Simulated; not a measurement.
# EuF2 (MoSi2 type): the equilibrium volume, part 3 of 4

At what volume is EuF2 (MoSi2 type) free of pressure? The cell was built by placing the elements on the sites of a structure type; the runs don't test whether it is the stable form.

DFT PBE+U (U_eff = 6 eV on Eu 4f), scalar-relativistic, plane waves, PAW. The steps go on from the part before.

### Step 5. Next volume: 14.363 Å³/atom, shape and atoms relaxed

The input, input.yaml:

```yaml
crystal:
  lattice:
    - [-1.6982214208, 1.6982214208, 3.7351757502]
    - [1.6982214208, -1.6982214208, 3.7351757502]
    - [1.6982214208, 1.6982214208, -3.7351757502]
  atoms:
    - { symbol: Eu, position: [0.0, 0.0, 0.0], spin: 7.45 }
    - { symbol: F, position: [0.3407849343, 0.3407849343, 0.0] }
    - { symbol: F, position: [0.6592150657, 0.6592150657, 0.0] }
basis:
  ecutwfc: 420
  ecutrho_ratio: 4
kpoints:
  mp_grid: { grid: [10, 10, 10] }
hamiltonian:
  xc: pbe
  hubbard:
    sites:
      - { species: Eu, l: f, u_eff: 6.0, starting_ns: start.occupation_matrices }
    ns_hold: { iters: 6 }
scf:
  occupations: { method: gaussian, width: 0.05 }
  lower_state_search: "off"
output:
  forces: true
  stress: true
  eigenvalues: true
  populations: true
magnetization:
  spin_polarized: true
relax:
  f_tol: 0.04
  max_steps: 40
  cell: { stress_tol: 0.4, fix: [volume] }
```

The open shells start from the occupation matrices of the run at the neighbouring geometry (file start.occupation_matrices).

The run is started by

```console
$ dft run input.yaml --threads 2 --pin off --max-ram 2662MiB --backend cpu --events-out ev --progress --plain --runs-dir out
```

Output:

```text
Warning: RAYON_NUM_THREADS=2 ignored (pool sized by the plan → 2); use --threads N
Eu: projections on atomic orbitals take those of the free atom [Kr 4d10] 4f7 5s2 5p6 5d0 6s2, of charge +0.00 (hamiltonian.pseudopotentials.projection_atoms); the dataset's partial waves leave at most 1.0e-3 of an orbital's norm unspanned inside its sphere
F: projections on atomic orbitals take those of the free atom [He] 2s2 2p5, of charge +0.00 (hamiltonian.pseudopotentials.projection_atoms); the dataset's partial waves leave at most 1.6e-8 of an orbital's norm unspanned inside its sphere
hamiltonian.hubbard.sites[].starting_ns: atoms 0 take their starting occupation matrices from start.occupation_matrices, whose run converged (SHA-256 )
[... 9 set-up lines as earlier in the session ...]
Crystal: 3 atoms, lattice volume = 43.088 Å³
Basis set: ecut = 420 eV, 845 PW (Γ), exchange–correlation on 60×60×60 points (8 copies of the dense FFT grid, shifted against one another)
Bands: 24, of which v1, the nominal top of the filled ones, is band 16 counted from 1 (15 counted from 0)
[... 2 set-up lines as earlier in the session ...]
Magnetic group: BNS 139.531 (UNI 1191), of the structure as read, at distance tolerance 3.5e-5 Å
k-points: 102 of 1000
[... 6 set-up lines as earlier in the session ...]
Starting moments: Σ|m| = 7.45 μB on 1 of 3 sites
[... 2 set-up lines as earlier in the session ...]
SCF iter   1: F=—  HF=-10386.610303 eV  |F-HF|=—  |Δ(HF+E_count)|=         —  Δρ=3.05e-1 (↑3.05e-1 ↓2.31e-1)  dr2=5.11e0  dr2_m=2.74e1  M=7.000 μB ∫|m|=7.187 μB  β_m=1.00  ethr=3.10e-3  ⟨swp⟩=5.6  Hψ=19053  notcnv=0
preconditioner: auto → none  [insulator: Δε(μ)=3.562 eV  Ē_g=16.401 eV  σ=0.050 eV  W_gap=1.00  n_scr=10 (ndim 8)  ℏωp=30.5 eV  f_vac=0.000  D(μ)=0.00/eV (n_scr^D=0)  ε∞_Penn≈4.4]
SCF iter   2: F=—  HF=-10379.865172 eV  |F-HF|=—  |Δ(HF+E_count)|=    6.75e0  Δρ=4.89e-2 (↑4.89e-2 ↓2.54e-2)  dr2=4.29e-1  dr2_m=4.51e-1  M=7.000 μB ∫|m|=7.115 μB  β_m=1.00  ethr=3.10e-3  ⟨swp⟩=3.1  Hψ=13587  notcnv=0  defer=325
SCF iter   3: F=—  HF=-10382.458115 eV  |F-HF|=—  |Δ(HF+E_count)|=    2.59e0  Δρ=1.58e-2 (↑1.58e-2 ↓9.80e-3)  dr2=9.66e-2  dr2_m=1.51e-2  M=7.000 μB ∫|m|=7.097 μB  β_m=1.00  ethr=1.38e-3  ⟨swp⟩=3.8  Hψ=12913  notcnv=0  defer=387
SCF iter   4: F=—  HF=-10385.000512 eV  |F-HF|=—  |Δ(HF+E_count)|=    2.54e0  Δρ=7.48e-3 (↑7.48e-3 ↓3.46e-3)  dr2=6.42e-3  dr2_m=1.14e-2  M=7.000 μB ∫|m|=7.089 μB  β_m=0.30  ethr=3.12e-4  ⟨swp⟩=4.2  Hψ=12432  notcnv=0  defer=389
Mixer restart at iter 4: flushing history
spin-set hold released at iteration 4 (site moments contracting): the magnetisation degrees of freedom join the quasi-Newton model from the next iteration; the mixer history was flushed
SCF iter   5: F=—  HF=-10386.579994 eV  |F-HF|=—  |Δ(HF+E_count)|=    1.58e0  Δρ=6.46e-3 (↑3.33e-3 ↓6.46e-3)  dr2=3.42e-3  dr2_m=9.26e-3  M=7.000 μB ∫|m|=7.086 μB  β_m=0.65  ethr=2.07e-5  ⟨swp⟩=2.6  Hψ=11442  notcnv=0  defer=390
SCF iter   6: F=—  HF=-10387.977393 eV  |F-HF|=—  |Δ(HF+E_count)|=    1.40e0  Δρ=1.75e-2 (↑1.75e-2 ↓4.11e-3)  dr2=1.38e-1  dr2_m=2.67e-2  M=7.000 μB ∫|m|=7.069 μB  β_m=0.50  ethr=1.10e-5  ⟨swp⟩=4.7  Hψ=17112  notcnv=0  defer=414
SCF iter   7: F=—  HF=-10387.914321 eV  |F-HF|=—  |Δ(HF+E_count)|=   6.31e-2  Δρ=2.94e-3 (↑2.94e-3 ↓2.42e-3)  dr2=5.53e-4  dr2_m=2.66e-3  M=7.000 μB ∫|m|=7.078 μB  β_m=0.50  ethr=1.10e-5  ⟨swp⟩=4.3  Hψ=13721  notcnv=0  defer=413
Mixer restart at iter 7: flushing history
SCF iter   8: F=—  HF=-10387.917047 eV  |F-HF|=—  |Δ(HF+E_count)|=         —  Δρ=1.15e-3 (↑1.07e-3 ↓1.15e-3)  dr2=4.00e-4  dr2_m=3.36e-4  M=7.000 μB ∫|m|=7.077 μB  β_m=0.50  ethr=1.78e-6  ⟨swp⟩=2.1  Hψ=8769  notcnv=0  defer=403
SCF iter   9: F=—  HF=-10387.917160 eV  |F-HF|=—  |Δ(HF+E_count)|=   1.13e-4  Δρ=6.72e-4 (↑6.72e-4 ↓6.40e-4)  dr2=1.14e-4  dr2_m=1.28e-4  M=7.000 μB ∫|m|=7.078 μB  β_m=0.51  ethr=1.29e-6  ⟨swp⟩=2.2  Hψ=7987  notcnv=0  defer=404
SCF iter  10: F=—  HF=-10387.917195 eV  |F-HF|=—  |Δ(HF+E_count)|=   3.54e-5  Δρ=3.94e-4 (↑3.94e-4 ↓3.37e-4)  dr2=2.94e-5  dr2_m=4.27e-5  M=7.000 μB ∫|m|=7.077 μB  β_m=0.58  ethr=3.66e-7  ⟨swp⟩=2.0  Hψ=6748  notcnv=0  defer=403
SCF iter  11: F=—  HF=-10387.917215 eV  |F-HF|=—  |Δ(HF+E_count)|=   2.03e-5  Δρ=7.93e-5 (↑7.93e-5 ↓4.02e-5)  dr2=4.68e-6  dr2_m=3.11e-7  M=7.000 μB ∫|m|=7.078 μB  β_m=0.48  ethr=9.50e-8  ⟨swp⟩=2.0  Hψ=7740  notcnv=0  defer=403
iter 12 did not close the SCF: its close was put off until two iterations running show no level that it waits for move by more than its bar (scf_convergence_deferred on its scf_iter line)
SCF iter  12: F=-10387.917213 eV  HF=-10387.917213 eV  |F-HF|=3.87e-8  |Δ(HF+E_count)|=   2.16e-6  Δρ=7.62e-6 (↑3.99e-6 ↓7.62e-6)  dr2=4.26e-9  dr2_m=9.34e-9  M=7.000 μB ∫|m|=7.077 μB  β_m=0.68  ethr=3.23e-10  ⟨swp⟩=10.7  Hψ=30573  notcnv=0
iter 13 did not close the SCF: its close was put off until two iterations running show no level that it waits for move by more than its bar (scf_convergence_deferred on its scf_iter line)
SCF iter  13: F=-10387.917213 eV  HF=-10387.917213 eV  |F-HF|=5.69e-10  |Δ(HF+E_count)|=   4.41e-8  Δρ=1.07e-6 (↑1.01e-6 ↓1.07e-6)  dr2=4.10e-10  dr2_m=2.60e-10  M=7.000 μB ∫|m|=7.077 μB  β_m=0.84  ethr=1.38e-11  ⟨swp⟩=2.5  Hψ=15805  notcnv=0
SCF iter  14: F=-10387.917213 eV  HF=-10387.917213 eV  |F-HF|=1.46e-11  |Δ(HF+E_count)|=  8.00e-10  Δρ=1.89e-7 (↑1.45e-7 ↓1.89e-7)  dr2=2.50e-12  dr2_m=9.35e-12  M=7.000 μB ∫|m|=7.077 μB  ethr=1.32e-12  ⟨swp⟩=1.3  Hψ=12993  notcnv=0
SCF 1 converged in 14 iterations: F = -10387.917213 eV  dr2 = 2.50e-12
relax step   1: F+E_penalty+E_count = -10387.91721323 eV  Δ(F+E_penalty+E_count) = +0.000e0 eV  max|allowed force component| = 4.633e-2 eV/Å  Δτ_max = 0.0000 Å  P = +2.059 GPa  Ω = 43.088 Å³  fix = [volume]  reactions: volume +2.059 GPa  (14 SCF iters, dr2 threshold 1.00e-7 eV, accepted)
[... 1 set-up line as earlier in the session ...]
Starting moments: Σ|m| = 7.45 μB on 1 of 3 sites; this step starts from the density that it was given
[... 1 set-up line as earlier in the session ...]
iter 1 solved again at ethr=1.11e-6 eV; its pass at ethr=3.10e-3 eV (dr2=3.45e-4 eV) is discarded
SCF iter   1: F=—  HF=-10387.916283 eV  |F-HF|=—  |Δ(HF+E_count)|=         —  Δρ=1.80e-3 (↑1.80e-3 ↓1.54e-3)  dr2=3.52e-4  dr2_m=9.81e-4  M=7.000 μB ∫|m|=7.077 μB  β_m=0.30  ethr=1.11e-6  ⟨swp⟩=2.1  Hψ=30264  notcnv=0
preconditioner: auto → none  [insulator: Δε(μ)=1.908 eV  Ē_g=16.455 eV  σ=0.050 eV  W_gap=1.00  n_scr=10 (ndim 8)  ℏωp=30.5 eV  f_vac=0.020  D(μ)=0.00/eV (n_scr^D=0)  ε∞_Penn≈4.4]
SCF iter   2: F=—  HF=-10387.916529 eV  |F-HF|=—  |Δ(HF+E_count)|=   2.46e-4  Δρ=1.27e-3 (↑1.27e-3 ↓1.10e-3)  dr2=1.11e-4  dr2_m=5.14e-4  M=7.000 μB ∫|m|=7.077 μB  β_m=0.61  ethr=1.11e-6  ⟨swp⟩=2.5  Hψ=7466  notcnv=0
SCF iter   3: F=—  HF=-10387.916881 eV  |F-HF|=—  |Δ(HF+E_count)|=   3.52e-4  Δρ=2.28e-4 (↑2.28e-4 ↓1.97e-4)  dr2=2.43e-5  dr2_m=8.83e-6  M=7.000 μB ∫|m|=7.077 μB  β_m=0.55  ethr=3.58e-7  ⟨swp⟩=2.0  Hψ=8058  notcnv=0
SCF iter   4: F=—  HF=-10387.916878 eV  |F-HF|=—  |Δ(HF+E_count)|=   3.79e-6  Δρ=5.76e-5 (↑4.62e-5 ↓5.76e-5)  dr2=1.10e-6  dr2_m=6.20e-7  M=7.000 μB ∫|m|=7.077 μB  β_m=0.58  ethr=7.83e-8  ⟨swp⟩=2.0  Hψ=8058  notcnv=0
SCF iter   5: F=—  HF=-10387.916878 eV  |F-HF|=—  |Δ(HF+E_count)|=   2.30e-7  Δρ=1.85e-5 (↑1.85e-5 ↓1.41e-5)  dr2=2.38e-7  dr2_m=2.87e-8  M=7.000 μB ∫|m|=7.077 μB  β_m=0.52  ethr=3.54e-9  ⟨swp⟩=2.0  Hψ=7263  notcnv=0
SCF iter   6: F=—  HF=-10387.916878 eV  |F-HF|=—  |Δ(HF+E_count)|=   6.06e-8  Δρ=5.52e-6 (↑4.37e-6 ↓5.52e-6)  dr2=1.13e-8  dr2_m=3.96e-9  M=7.000 μB ∫|m|=7.077 μB  β_m=0.58  ethr=7.68e-10  ⟨swp⟩=2.0  Hψ=7346  notcnv=0
SCF iter   7: F=-10387.916878 eV  HF=-10387.916878 eV  |F-HF|=5.69e-10  |Δ(HF+E_count)|=   1.05e-9  Δρ=1.29e-6 (↑1.07e-6 ↓1.29e-6)  dr2=2.37e-10  dr2_m=4.11e-10  M=7.000 μB ∫|m|=7.077 μB  ethr=3.65e-11  ⟨swp⟩=2.2  Hψ=14937  notcnv=0
SCF 2 converged in 7 iterations: F = -10387.916878 eV  dr2 = 2.37e-10
relax step   2: F+E_penalty+E_count = -10387.91687773 eV  Δ(F+E_penalty+E_count) = +3.355e-4 eV  max|allowed force component| = 1.200e-1 eV/Å  Δτ_max = 0.0084 Å  P = +2.370 GPa  Ω = 43.088 Å³  energy of the carried Pulay correction = +5.714e-17 eV  fix = [volume]  (7 SCF iters, dr2 threshold 3.00e-7 eV, rejected (line search))
iter 1 solved again at ethr=6.70e-7 eV; its pass at ethr=3.10e-3 eV (dr2=2.08e-4 eV) is discarded
SCF iter   1: F=—  HF=-10387.917894 eV  |F-HF|=—  |Δ(HF+E_count)|=         —  Δρ=9.52e-4 (↑9.52e-4 ↓8.31e-4)  dr2=2.22e-4  dr2_m=2.54e-4  M=7.000 μB ∫|m|=7.077 μB  β_m=0.30  ethr=6.70e-7  ⟨swp⟩=2.9  Hψ=26859  notcnv=0
preconditioner: auto → none  [insulator: Δε(μ)=1.891 eV  Ē_g=16.450 eV  σ=0.050 eV  W_gap=1.00  n_scr=10 (ndim 8)  ℏωp=30.5 eV  f_vac=0.021  D(μ)=0.00/eV (n_scr^D=0)  ε∞_Penn≈4.4]
SCF iter   2: F=—  HF=-10387.917913 eV  |F-HF|=—  |Δ(HF+E_count)|=   1.95e-5  Δρ=6.60e-4 (↑6.60e-4 ↓5.83e-4)  dr2=6.65e-5  dr2_m=1.32e-4  M=7.000 μB ∫|m|=7.077 μB  β_m=0.56  ethr=6.70e-7  ⟨swp⟩=2.6  Hψ=6454  notcnv=0
SCF iter   3: F=—  HF=-10387.917984 eV  |F-HF|=—  |Δ(HF+E_count)|=   7.09e-5  Δρ=1.27e-4 (↑1.27e-4 ↓1.18e-4)  dr2=2.72e-6  dr2_m=4.94e-6  M=7.000 μB ∫|m|=7.077 μB  β_m=0.57  ethr=2.15e-7  ⟨swp⟩=2.0  Hψ=7359  notcnv=0
SCF iter   4: F=—  HF=-10387.917987 eV  |F-HF|=—  |Δ(HF+E_count)|=   2.85e-6  Δρ=4.12e-5 (↑4.12e-5 ↓3.95e-5)  dr2=4.53e-7  dr2_m=4.85e-7  M=7.000 μB ∫|m|=7.077 μB  β_m=0.56  ethr=8.77e-9  ⟨swp⟩=2.0  Hψ=8058  notcnv=0
SCF iter   5: F=—  HF=-10387.917987 eV  |F-HF|=—  |Δ(HF+E_count)|=   1.51e-7  Δρ=6.35e-6 (↑4.30e-6 ↓6.35e-6)  dr2=1.05e-8  dr2_m=5.36e-9  M=7.000 μB ∫|m|=7.077 μB  β_m=0.72  ethr=1.46e-9  ⟨swp⟩=2.0  Hψ=7846  notcnv=0
SCF iter   6: F=—  HF=-10387.917987 eV  |F-HF|=—  |Δ(HF+E_count)|=   1.35e-9  Δρ=1.74e-6 (↑1.74e-6 ↓1.33e-6)  dr2=2.20e-9  dr2_m=1.88e-10  M=7.000 μB ∫|m|=7.077 μB  β_m=0.64  ethr=3.37e-11  ⟨swp⟩=2.0  Hψ=7985  notcnv=0
SCF iter   7: F=—  HF=-10387.917987 eV  |F-HF|=—  |Δ(HF+E_count)|=  1.47e-10  Δρ=9.69e-7 (↑9.24e-7 ↓9.69e-7)  dr2=9.38e-10  dr2_m=4.25e-11  M=7.000 μB ∫|m|=7.077 μB  β_m=0.64  ethr=6.19e-12  ⟨swp⟩=5.2  Hψ=17233  notcnv=0
Mixer restart at iter 7: flushing history
SCF iter   8: F=—  HF=-10387.917987 eV  |F-HF|=—  |Δ(HF+E_count)|=         —  Δρ=9.16e-7 (↑8.71e-7 ↓9.16e-7)  dr2=8.49e-10  dr2_m=3.17e-11  M=7.000 μB ∫|m|=7.077 μB  β_m=0.64  ethr=3.02e-12  ⟨swp⟩=1.0  Hψ=4896  notcnv=0
SCF iter   9: F=—  HF=-10387.917987 eV  |F-HF|=—  |Δ(HF+E_count)|=   2.58e-8  Δρ=1.14e-6 (↑1.14e-6 ↓8.48e-7)  dr2=1.11e-9  dr2_m=3.41e-11  M=7.000 μB ∫|m|=7.077 μB  β_m=0.79  ethr=2.74e-12  ⟨swp⟩=4.6  Hψ=15882  notcnv=0
SCF iter  10: F=—  HF=-10387.917987 eV  |F-HF|=—  |Δ(HF+E_count)|=   5.85e-9  Δρ=2.75e-6 (↑2.75e-6 ↓2.35e-6)  dr2=7.56e-9  dr2_m=1.02e-10  M=7.000 μB ∫|m|=7.077 μB  β_m=0.56  ethr=2.74e-12  ⟨swp⟩=5.0  Hψ=17111  notcnv=0
SCF iter  11: F=-10387.917987 eV  HF=-10387.917987 eV  |F-HF|=3.64e-12  |Δ(HF+E_count)|=   2.31e-9  Δρ=4.94e-8 (↑4.94e-8 ↓2.46e-8)  dr2=3.31e-13  dr2_m=4.10e-13  M=7.000 μB ∫|m|=7.077 μB  ethr=2.74e-12  ⟨swp⟩=3.0  Hψ=18146  notcnv=0
SCF 3 converged in 11 iterations: F = -10387.917987 eV  dr2 = 3.31e-13
relax step   3: F+E_penalty+E_count = -10387.91798730 eV  Δ(F+E_penalty+E_count) = -7.741e-4 eV  max|allowed force component| = 3.660e-4 eV/Å  Δτ_max = 0.0015 Å  P = +2.187 GPa  Ω = 43.088 Å³  energy of the carried Pulay correction = +5.714e-17 eV  fix = [volume]  reactions: volume +2.187 GPa  (11 SCF iters, accepted)
Initial wavefunctions: pseudopotential atomic-orbital guess (no wavefunctions were taken with the density)
iter 1 solved again at ethr=1.09e-8 eV; its pass at ethr=3.10e-3 eV (dr2=3.37e-6 eV) is discarded
SCF iter   1: F=—  HF=-10387.917916 eV  |F-HF|=—  |Δ(HF+E_count)|=         —  Δρ=1.54e-5 (↑1.54e-5 ↓1.53e-5)  dr2=4.76e-8  dr2_m=5.27e-9  M=7.000 μB ∫|m|=7.077 μB  β_m=0.30  ethr=1.09e-8  ⟨swp⟩=4.1  Hψ=38528  notcnv=0
preconditioner: auto → none  [insulator: Δε(μ)=1.897 eV  Ē_g=16.449 eV  σ=0.050 eV  W_gap=1.00  n_scr=10 (ndim 8)  ℏωp=30.5 eV  f_vac=0.020  D(μ)=0.00/eV (n_scr^D=0)  ε∞_Penn≈4.4]
SCF iter   2: F=—  HF=-10387.917916 eV  |F-HF|=—  |Δ(HF+E_count)|=   7.50e-8  Δρ=1.06e-5 (↑1.06e-5 ↓1.06e-5)  dr2=2.20e-8  dr2_m=2.73e-9  M=7.000 μB ∫|m|=7.077 μB  β_m=0.62  ethr=1.53e-10  ⟨swp⟩=1.9  Hψ=5698  notcnv=0
SCF iter   3: F=—  HF=-10387.917916 eV  |F-HF|=—  |Δ(HF+E_count)|=   8.04e-8  Δρ=2.09e-6 (↑2.09e-6 ↓1.92e-6)  dr2=4.45e-9  dr2_m=6.68e-11  M=7.000 μB ∫|m|=7.077 μB  β_m=0.47  ethr=7.09e-11  ⟨swp⟩=2.0  Hψ=7138  notcnv=0
SCF iter   4: F=—  HF=-10387.917916 eV  |F-HF|=—  |Δ(HF+E_count)|=  9.59e-10  Δρ=4.02e-7 (↑3.84e-7 ↓4.02e-7)  dr2=5.05e-11  dr2_m=9.00e-12  M=7.000 μB ∫|m|=7.077 μB  β_m=0.70  ethr=1.43e-11  ⟨swp⟩=2.0  Hψ=6832  notcnv=0
SCF iter   5: F=—  HF=-10387.917916 eV  |F-HF|=—  |Δ(HF+E_count)|=  1.13e-10  Δρ=1.05e-7 (↑1.05e-7 ↓1.03e-7)  dr2=8.26e-12  dr2_m=5.13e-13  M=7.000 μB ∫|m|=7.077 μB  β_m=0.70  ethr=1.00e-12  ⟨swp⟩=1.9  Hψ=6578  notcnv=0
SCF iter   6: F=—  HF=-10387.917916 eV  |F-HF|=—  |Δ(HF+E_count)|=  7.28e-12  Δρ=5.09e-8 (↑5.09e-8 ↓2.10e-8)  dr2=1.15e-12  dr2_m=2.14e-13  M=7.000 μB ∫|m|=7.077 μB  β_m=0.57  ethr=1.00e-12  ⟨swp⟩=1.0  Hψ=4896  notcnv=0
SCF iter   7: F=-10387.917916 eV  HF=-10387.917916 eV  |F-HF|=0.00e0  |Δ(HF+E_count)|=    0.00e0  Δρ=8.51e-9 (↑8.51e-9 ↓8.25e-9)  dr2=3.69e-14  dr2_m=8.59e-15  M=7.000 μB ∫|m|=7.077 μB  ethr=1.00e-12  ⟨swp⟩=2.1  Hψ=12211  notcnv=0
SCF 4 converged in 7 iterations: F = -10387.917916 eV  dr2 = 3.69e-14
relax step   4: F+E_penalty+E_count = -10387.91791640 eV  Δ(F+E_penalty+E_count) = +7.090e-5 eV  max|allowed force component| = 4.089e-4 eV/Å  Δτ_max = 0.0000 Å  P = +2.186 GPa  Ω = 43.088 Å³  fix = [volume]  reactions: volume +2.186 GPa  stress off target by 2.38e-1 GPa on what of the cell is left free  SCF on the basis re-selected at this cell (its energy is not comparable with the rows above)  (7 SCF iters)
basis re-selected at this cell: Δ(F+E_penalty+E_count) = +7.090e-5 eV, ΔP = -0.001 GPa vs the last step (what re-selecting the basis moved, of the pressure what is left beyond the Pulay correction that the steps carried, after the strain that the cell walked since its last selection, with what the two solves' SCF thresholds leave and, on support functions, any second-order correction that the steps lacked; it is no measure of the basis error at this ecutwfc). This SCF's stress stands 2.38e-1 GPa from its target on what of the cell is left free (relax.cell.stress_tol is 4.00e-1 GPa) and its largest allowed force component is 4.09e-4 eV/Å (relax.f_tol is 4.00e-2 eV/Å): within both
SCF converged after 7 iterations
Stability not checked: this state was not tested for a lower state beside it, because at the end of the SCF the Hubbard occupations were still held fixed (held_rows; see scf.lower_state_search)
Magnetization: 7.0000 μB (19.0000 up, 12.0000 down)
Absolute magnetization: 7.0772 μB (∫|ρ↑−ρ↓|, with the PAW one-centre terms)
Spin contamination: 0.0059 ħ² per cell (⟨S²⟩ above its minimum at these occupations)
Per-site moments (μB) at R_I (Å): [(6.781505316615602, 1.047311634220873), (-0.015155514842629393, 0.976836497140063), (-0.015155514842628743, 0.976836497140063)]
Free energy (F): -10387.917916 eV
Harris-Foulkes:  -10387.917916 eV  (|F-HF|=0.00e0)
Internal energy: -10387.917916 eV  (E = F + TS)
E sigma→0 (E₀):  -10387.917916 eV
Fermi energy:    11.030397 eV
--- Per-component energies (eV) ---
  E_band       = -1.328509
  E_kinetic    = 763.072391
  E_local      = -2652.733807  (includes V_loc(G=0)·N_el)
  E_nonlocal   = 631.662907
  E_hartree    = 1023.769340
  E_xc         = -336.956926
  E_vxc        = -407.641853  (∫ρ·V_xc dr)
  E_hubbard    = 0.101267  (on-site DFT+U / exact-exchange correction)
  E_vhub       = -20.806696  (the Hubbard potential's part of the band-sum identity)
  E_paw        = -6794.936640  (= ΣΔE_a)
  E_vpaw       = -362.424233  (= ΣTr[D̂ρ^β])
  E_aug_tail   = 0.004104  (compensation charges beyond the density's cutoff)
  E_ewald      = -3021.900553
  E_smearing   = -0.000000  (= −TS)
  E_closure    = -0.000000  (closes the sum)
  Σ components = -10387.917916   (vs F -10387.917916, Δ=0.00e0)
  E_U(N_0), held occupations = 0.101267702 eV
--- Specified on-site occupations, and those of the state reported ---
  electrons in the specified blocks: 7.0027 specified, 7.0031 found
  site 0 (l=f) ↑: largest change of an orbital's occupation 0.0007; electrons 6.9829 specified, 6.9846 found; spectral distance 0.0010
  site 0 (l=f) ↓: largest change of an orbital's occupation 0.0003; electrons 0.0199 specified, 0.0185 found; spectral distance 0.0006
--- Forces (eV/Å), atoms counted from 1 ---
  atom   1  Eu    -0.00000000    -0.00000000    -0.00000000
  atom   2  F      0.00000000     0.00000000     0.00040888
  atom   3  F     -0.00000000    -0.00000000    -0.00040888
  max |Σ_I F_I| component: 4.34e-19 eV/Å
--- Stress (GPa, compression-positive) ---
        2.305120      -0.000000      -0.000000
       -0.000000       2.305120       0.000000
       -0.000000       0.000000       1.948259
  P = ⅓ Tr σ = 2.1862 GPa (21.862 kbar)
--- Band table (eV; the first three rows and the last of 204) ---
  k-point 0 ↑: bands = ["-28.9893", "-12.6799", "-11.8025", "-7.6857", "-7.5675", "-7.5675", "4.4774", "5.8771", "5.8771", "6.6845", "6.6845", "7.6418", "9.5210", "9.7970", "9.8279", "9.8314", "9.8314", "9.8893", "9.8893", "12.4219", "13.4017", "17.3005", "17.9550", "18.1915"]
  k-point 1 ↑: bands = ["-28.9759", "-12.6906", "-11.8167", "-7.6844", "-7.6404", "-7.5748", "4.5727", "5.7558", "6.0236", "6.3307", "6.6840", "7.6081", "9.5723", "9.7895", "9.8148", "9.8176", "9.8495", "9.8567", "9.8570", "12.9397", "14.0139", "17.2451", "17.6098", "17.8301"]
  k-point 2 ↑: bands = ["-28.9411", "-12.6866", "-11.8656", "-7.8273", "-7.6579", "-7.6570", "4.6590", "5.4625", "5.8561", "6.3421", "6.6971", "7.5216", "9.6789", "9.6918", "9.7297", "9.8282", "9.8321", "9.8471", "9.9611", "14.2830", "15.3015", "16.5900", "16.9175", "17.2584"]
  k-point 101 ↓: bands = ["-25.8400", "-12.5693", "-12.2534", "-5.2232", "-5.2232", "-4.9429", "5.3098", "6.0489", "6.0489", "6.9415", "7.0296", "7.0296", "12.8821", "15.1821", "18.8218", "19.1710", "19.1710", "19.5241", "19.7387", "20.1197", "20.2521", "20.2521", "20.4818", "20.6276"]
Occupation matrices written to <dir>
--- Relaxed structure (3 steps of the walk, 2 accepted, 1 SCFs on fresh bases) ---
  F+E_penalty+E_count = -10387.91791640 eV   max|allowed force component| = 4.089e-4 eV/Å   (the final SCF, on the basis selected at the relaxed cell)
  cell:  # Å, volume = 43.0883 Å³
    - [-1.7010003158245894, 1.7010003158245894, 3.722981534038557]
    - [1.7010003158245894, -1.7010003158245894, 3.722981534038557]
    - [1.7010003158245894, 1.7010003158245894, -3.722981534038557]
  atoms:
    - { symbol: Eu, position: [-9.675601586953e-21, -9.675601586953035e-21, -3.466494790852903e-35] }
    - { symbol: F, position: [0.3409817201439026, 0.3409817201439026, 8.959023417695918e-36] }
    - { symbol: F, position: [0.6590182798560974, 0.6590182798560974, 2.1936191412161194e-35] }
--- Löwdin populations: 3 sites ---
  site symbol       q [e]    m [muB]
     0     Eu     16.1397     7.0243
     1      F      7.4077    -0.0144
     2      F      7.4077    -0.0144
  spilling = 0.001448 (of n_electrons = 31.000000)
```

Run time: 41 s. Hardware: 2 threads of Arm Neoverse V2, shared host; peak memory 0.54 GiB.

Step by step:

```tsv
step	energy from step 1 (meV/atom)	largest force component (eV/Å)	pressure (GPa)	volume (Å³/atom)
1	0.0	0.046	2.06	14.363
2	0.1	0.120	2.37	14.363
3	-0.3	0.000	2.19	14.363
4	-0.2	0.000	2.19	14.363
```

Step 1 is the start. Step 2 was tried and not accepted. Step 4 repeats the geometry before it on a plane-wave basis chosen anew for the final cell, which leaves the energy as it was. The run keeps the 16 symmetry operations that it found, so it can't reach a distortion that breaks them.

Read off: volume 14.363 Å³/atom, pressure 2.19 GPa, mesh gap 1.90 eV, spin moments in the atoms' spheres Eu 6.78 μB.

(Part 3 of 4 ends here.)
